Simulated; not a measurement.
# A Ag vacancy in chalcopyrite AgInS2, 63 atoms, charge −1

Aim: the barrier for an atom's jump, from a relaxed start and a climbing-image band; single points by other levels frame it (PBEsol and HSE06).

All numbers are computed with an electronic-structure code (PAW, plane waves).

## Step 1: The starting cell

63 atoms (15 Ag, 16 In, 32 S); a = 11.606 Å, b = 11.606 Å, c = 11.327 Å, α = 90.00°, β = 90.00°, γ = 90.00°. All atoms were shaken off their sites by about 0.02 Å along each axis. Defect site 1: (0.500, 0.250, 0.250).

Steps to follow: (2) PBEsol relaxation at the single k point (¼, ¼, ¼), on 1 × NVIDIA GB200 with 8 threads of Arm Neoverse-V2; (3) HSE06 single point at the single k point (¼, ¼, ¼), on 1 × NVIDIA GB200 with 8 threads of Arm Neoverse-V2; (4) PBEsol band at the single k point (¼, ¼, ¼), on 1 × NVIDIA GB200 with 8 threads of Arm Neoverse-V2; (5) HSE06 single point at the single k point (¼, ¼, ¼), on 1 × NVIDIA GB200 with 8 threads of Arm Neoverse-V2.

## Step 2: Relaxation of the positions (PBEsol)

in.yaml reads:

```yaml
crystal:
  lattice:
    - [11.606432, -0.000162, -0.000130]
    - [-0.000162, 11.606432, -0.000130]
    - [-0.000123, -0.000123, 11.327390]
  atoms:
    - { symbol: Ag, position: [0.002339, 0.001560, 0.999657] }
    - { symbol: Ag, position: [0.001305, 0.500617, 0.999650] }
    - { symbol: Ag, position: [0.503063, 0.997997, 0.997026] }
    - { symbol: Ag, position: [0.501943, 0.497778, 0.002509] }
    - { symbol: Ag, position: [0.998537, 0.249184, 0.247572] }
    - { symbol: Ag, position: [0.001361, 0.748936, 0.247140] }
    - { symbol: Ag, position: [0.502216, 0.750768, 0.250664] }
    - { symbol: Ag, position: [0.250092, 0.001223, 0.748601] }
    - { symbol: Ag, position: [0.246775, 0.500188, 0.750791] }
    - { symbol: Ag, position: [0.751799, 0.001552, 0.749880] }
    - { symbol: Ag, position: [0.749385, 0.497111, 0.749774] }
    - { symbol: Ag, position: [0.250016, 0.248623, 0.500479] }
    - { symbol: Ag, position: [0.250277, 0.748734, 0.500759] }
    - { symbol: Ag, position: [0.750080, 0.247611, 0.500067] }
    - { symbol: Ag, position: [0.751986, 0.745963, 0.497676] }
    - { symbol: In, position: [0.000088, 0.000489, 0.498741] }
    - { symbol: In, position: [0.000883, 0.500196, 0.501448] }
    - { symbol: In, position: [0.500672, 0.997029, 0.499536] }
    - { symbol: In, position: [0.502193, 0.499205, 0.499382] }
    - { symbol: In, position: [0.250933, 0.998993, 0.247013] }
    - { symbol: In, position: [0.249166, 0.500100, 0.248346] }
    - { symbol: In, position: [0.753723, 0.000133, 0.252351] }
    - { symbol: In, position: [0.749143, 0.499065, 0.252333] }
    - { symbol: In, position: [0.253033, 0.247999, 0.003150] }
    - { symbol: In, position: [0.248908, 0.749861, 0.000697] }
    - { symbol: In, position: [0.752405, 0.253400, 0.004262] }
    - { symbol: In, position: [0.750412, 0.751428, 0.997162] }
    - { symbol: In, position: [0.997983, 0.249968, 0.748304] }
    - { symbol: In, position: [0.999475, 0.748592, 0.752606] }
    - { symbol: In, position: [0.501416, 0.253235, 0.748798] }
    - { symbol: In, position: [0.498641, 0.748270, 0.751361] }
    - { symbol: S, position: [0.127286, 0.125247, 0.121201] }
    - { symbol: S, position: [0.126292, 0.627971, 0.124918] }
    - { symbol: S, position: [0.626073, 0.125101, 0.126079] }
    - { symbol: S, position: [0.630328, 0.626114, 0.124626] }
    - { symbol: S, position: [0.124461, 0.124105, 0.623582] }
    - { symbol: S, position: [0.121989, 0.627693, 0.625528] }
    - { symbol: S, position: [0.622884, 0.125032, 0.623265] }
    - { symbol: S, position: [0.621749, 0.626267, 0.624322] }
    - { symbol: S, position: [0.373733, 0.375317, 0.126151] }
    - { symbol: S, position: [0.374713, 0.873864, 0.123457] }
    - { symbol: S, position: [0.871794, 0.375453, 0.125298] }
    - { symbol: S, position: [0.876166, 0.872916, 0.125782] }
    - { symbol: S, position: [0.376247, 0.122968, 0.374714] }
    - { symbol: S, position: [0.372360, 0.622389, 0.372282] }
    - { symbol: S, position: [0.872972, 0.124641, 0.373874] }
    - { symbol: S, position: [0.873052, 0.623660, 0.373242] }
    - { symbol: S, position: [0.120773, 0.378809, 0.376055] }
    - { symbol: S, position: [0.126701, 0.876501, 0.375566] }
    - { symbol: S, position: [0.625564, 0.376490, 0.377701] }
    - { symbol: S, position: [0.625863, 0.879961, 0.374057] }
    - { symbol: S, position: [0.122122, 0.372903, 0.875886] }
    - { symbol: S, position: [0.125351, 0.873464, 0.878276] }
    - { symbol: S, position: [0.626415, 0.375366, 0.873508] }
    - { symbol: S, position: [0.626077, 0.871871, 0.876814] }
    - { symbol: S, position: [0.376107, 0.376562, 0.626558] }
    - { symbol: S, position: [0.376347, 0.875263, 0.626350] }
    - { symbol: S, position: [0.873708, 0.372355, 0.625901] }
    - { symbol: S, position: [0.876230, 0.875572, 0.627851] }
    - { symbol: S, position: [0.375619, 0.127414, 0.878810] }
    - { symbol: S, position: [0.373698, 0.624979, 0.876450] }
    - { symbol: S, position: [0.871099, 0.128820, 0.874892] }
    - { symbol: S, position: [0.875090, 0.627400, 0.872861] }
  symmetry: { detect: false }
kpoints:
  mp_grid: { grid: [1, 1, 1], shift: [0.25, 0.25, 0.25] }
hamiltonian:
  xc: pbesol
total_charge: -1
scf:
  occupations: { method: fermi_dirac, width: 0.01 }
relax:
  f_tol: 0.03
  max_steps: 80
  escape_saddle: false
  adjacent_minimum: "off"
output:
  forces: true
  eigenvalues: true
  populations: true
  charged_corrections: { epsilon: 9 }
```

Command:

```sh
$ dft run in.yaml --threads 8 --pin off --max-ram 118750MiB --runs-dir r --events-out ev --progress --plain --backend cuda --devices 0, --max-vram 170GiB
```

The log of this run was not kept. Its report gave:

```tsv
item	value
plane waves	29797
k points	1
bands	412
electrons	686
SCF iterations of the last step	7
free energy (eV)	-229576.4375
E at zero smearing (eV)	-229576.4375
Fermi energy (eV)	7.525
largest force (eV/Å)	0.021 on atom 44
monopole term (eV)	0.197
```

Run time: 4.5 s. Hardware: 1 × NVIDIA GB200 with 8 threads of Arm Neoverse-V2, shared host; peak host memory 2.1 GiB.

The walk:

```tsv
accepted step	energy change (eV)	largest force component (eV/Å)	SCF cycles
1	0.000	0.817	7
2	-0.407	0.155	6
3	-0.454	0.062	6
4	-0.464	0.061	8
5	-0.468	0.015	7
```

Largest shifts, less the median shift:

```tsv
atom	shift (Å)	dx	dy	dz
S50	0.245	-0.150	-0.063	-0.183
Ag14	0.180	-0.096	0.133	-0.075
Ag3	0.174	0.045	0.117	0.120
S44	0.157	0.096	0.056	-0.111
S40	0.154	0.043	-0.107	0.102
S34	0.150	-0.023	0.111	0.098
Ag12	0.120	0.092	-0.048	-0.060
Ag4	0.112	-0.086	-0.036	0.062
```

The shell about the vacant site (Å):

```tsv
atom	before (Å)	after (Å)	own shift (Å)
S50	2.524	2.297	0.245
S44	2.497	2.348	0.155
S40	2.496	2.351	0.156
S34	2.492	2.361	0.149
```

Top filled level 6.852 eV, lowest empty level 8.198 eV: 1.35 eV apart at the single k point (¼, ¼, ¼).

## Step 3: Single point with HSE06

in.yaml reads:

```yaml
crystal:
  lattice:
    - [11.606432, -0.000162, -0.000130]
    - [-0.000162, 11.606432, -0.000130]
    - [-0.000123, -0.000123, 11.327390]
  atoms:
    - { symbol: Ag, position: [0.000187, 0.000837, 0.001444] }
    - { symbol: Ag, position: [0.001229, 0.501370, 0.001276] }
    - { symbol: Ag, position: [0.506893, 0.007858, 0.007683] }
    - { symbol: Ag, position: [0.494438, 0.494489, 0.008030] }
    - { symbol: Ag, position: [0.001035, 0.249696, 0.252066] }
    - { symbol: Ag, position: [0.000511, 0.749958, 0.251661] }
    - { symbol: Ag, position: [0.500655, 0.750145, 0.251253] }
    - { symbol: Ag, position: [0.251212, 0.002072, 0.751689] }
    - { symbol: Ag, position: [0.252828, 0.500105, 0.751340] }
    - { symbol: Ag, position: [0.748642, 0.000088, 0.750981] }
    - { symbol: Ag, position: [0.750477, 0.497724, 0.750951] }
    - { symbol: Ag, position: [0.257870, 0.244275, 0.495267] }
    - { symbol: Ag, position: [0.249614, 0.751924, 0.501935] }
    - { symbol: Ag, position: [0.741726, 0.258876, 0.493517] }
    - { symbol: Ag, position: [0.750643, 0.749834, 0.501107] }
    - { symbol: In, position: [0.999686, 0.001609, 0.498914] }
    - { symbol: In, position: [0.000420, 0.498815, 0.498482] }
    - { symbol: In, position: [0.497857, 0.003248, 0.495811] }
    - { symbol: In, position: [0.502506, 0.496427, 0.494894] }
    - { symbol: In, position: [0.253777, 0.003719, 0.252355] }
    - { symbol: In, position: [0.253905, 0.497387, 0.247574] }
    - { symbol: In, position: [0.747358, 0.002899, 0.247530] }
    - { symbol: In, position: [0.746574, 0.494864, 0.252066] }
    - { symbol: In, position: [0.253125, 0.253235, 0.003755] }
    - { symbol: In, position: [0.251538, 0.750818, 0.000748] }
    - { symbol: In, position: [0.748026, 0.247622, 0.003324] }
    - { symbol: In, position: [0.748979, 0.749624, 0.000844] }
    - { symbol: In, position: [0.000207, 0.249760, 0.749758] }
    - { symbol: In, position: [0.000235, 0.749782, 0.749740] }
    - { symbol: In, position: [0.500458, 0.249887, 0.749840] }
    - { symbol: In, position: [0.500483, 0.749490, 0.748951] }
    - { symbol: S, position: [0.127746, 0.124386, 0.124384] }
    - { symbol: S, position: [0.128619, 0.624761, 0.125305] }
    - { symbol: S, position: [0.624049, 0.134426, 0.134825] }
    - { symbol: S, position: [0.626822, 0.623116, 0.124473] }
    - { symbol: S, position: [0.123719, 0.125821, 0.623363] }
    - { symbol: S, position: [0.122364, 0.623638, 0.624975] }
    - { symbol: S, position: [0.622721, 0.125208, 0.623371] }
    - { symbol: S, position: [0.622019, 0.622602, 0.623846] }
    - { symbol: S, position: [0.377327, 0.365866, 0.135196] }
    - { symbol: S, position: [0.373751, 0.876447, 0.124299] }
    - { symbol: S, position: [0.873257, 0.374844, 0.124437] }
    - { symbol: S, position: [0.871756, 0.874748, 0.125400] }
    - { symbol: S, position: [0.384414, 0.127565, 0.364947] }
    - { symbol: S, position: [0.373628, 0.622869, 0.375842] }
    - { symbol: S, position: [0.872463, 0.123543, 0.376088] }
    - { symbol: S, position: [0.873477, 0.620273, 0.373793] }
    - { symbol: S, position: [0.126793, 0.376490, 0.375145] }
    - { symbol: S, position: [0.125148, 0.878770, 0.373824] }
    - { symbol: S, position: [0.612599, 0.370879, 0.361591] }
    - { symbol: S, position: [0.625714, 0.877222, 0.374953] }
    - { symbol: S, position: [0.125406, 0.372067, 0.875053] }
    - { symbol: S, position: [0.125160, 0.872293, 0.874601] }
    - { symbol: S, position: [0.624169, 0.372142, 0.876589] }
    - { symbol: S, position: [0.623140, 0.872898, 0.876364] }
    - { symbol: S, position: [0.377654, 0.374420, 0.623570] }
    - { symbol: S, position: [0.378083, 0.876025, 0.624335] }
    - { symbol: S, position: [0.876322, 0.373042, 0.622439] }
    - { symbol: S, position: [0.877566, 0.875089, 0.624519] }
    - { symbol: S, position: [0.375531, 0.127634, 0.876298] }
    - { symbol: S, position: [0.376536, 0.626444, 0.876242] }
    - { symbol: S, position: [0.873982, 0.127197, 0.874476] }
    - { symbol: S, position: [0.874083, 0.627115, 0.874262] }
  symmetry: { detect: false }
kpoints:
  mp_grid: { grid: [1, 1, 1], shift: [0.25, 0.25, 0.25] }
hamiltonian:
  xc: hse06
total_charge: -1
scf:
  occupations: { method: fermi_dirac, width: 0.01 }
output:
  forces: true
  eigenvalues: true
  populations: true
  charged_corrections: { epsilon: 9 }
  eigenstates: { kpoints: [[0.25, 0.25, 0.25]], e_range: [-6.0, 6.0], localisation: true }
```

Command:

```sh
$ dft run in.yaml --threads 8 --pin off --max-ram 118750MiB --runs-dir r --events-out ev --progress --plain --backend cuda --devices 0, --max-vram 170GiB
```

Only the run's report was kept, not its log:

```tsv
item	value
plane waves	29797
k points	1
bands	412
electrons	686
SCF iterations	21
outer exchange loops	3
free energy (eV)	-232442.5645
E at zero smearing (eV)	-232442.5645
Fermi energy (eV)	7.472
largest force (eV/Å)	0.443 on atom 61
monopole term (eV)	0.197
```

It took 30 s on 1 × NVIDIA GB200 with 8 threads of Arm Neoverse-V2, shared host; peak host memory 4.8 GiB.

Top filled level 6.258 eV, lowest empty level 8.685 eV: 2.43 eV apart at the single k point (¼, ¼, ¼).

The states next to the gap (eigenstates.tsv), from the top filled level:

```tsv
level (eV)	spin	filling	atoms sharing it	main element	its share	largest atom
-0.32	both	2.00	36.3	S	0.63	–
-0.30	both	2.00	38.7	S	0.62	–
-0.28	both	2.00	42.6	S	0.63	–
-0.27	both	2.00	42.4	S	0.62	–
-0.26	both	2.00	35.8	S	0.63	–
-0.10	both	2.00	50.6	S	0.66	–
0.00	both	2.00	49.7	S	0.65	–
2.43	both	0.00	60.8	S	0.52	–
```

The largest force by HSE06 is 0.44 eV/Å, on S61: the geometry is not this level's minimum.

(Part 1 of 2 ends here.)
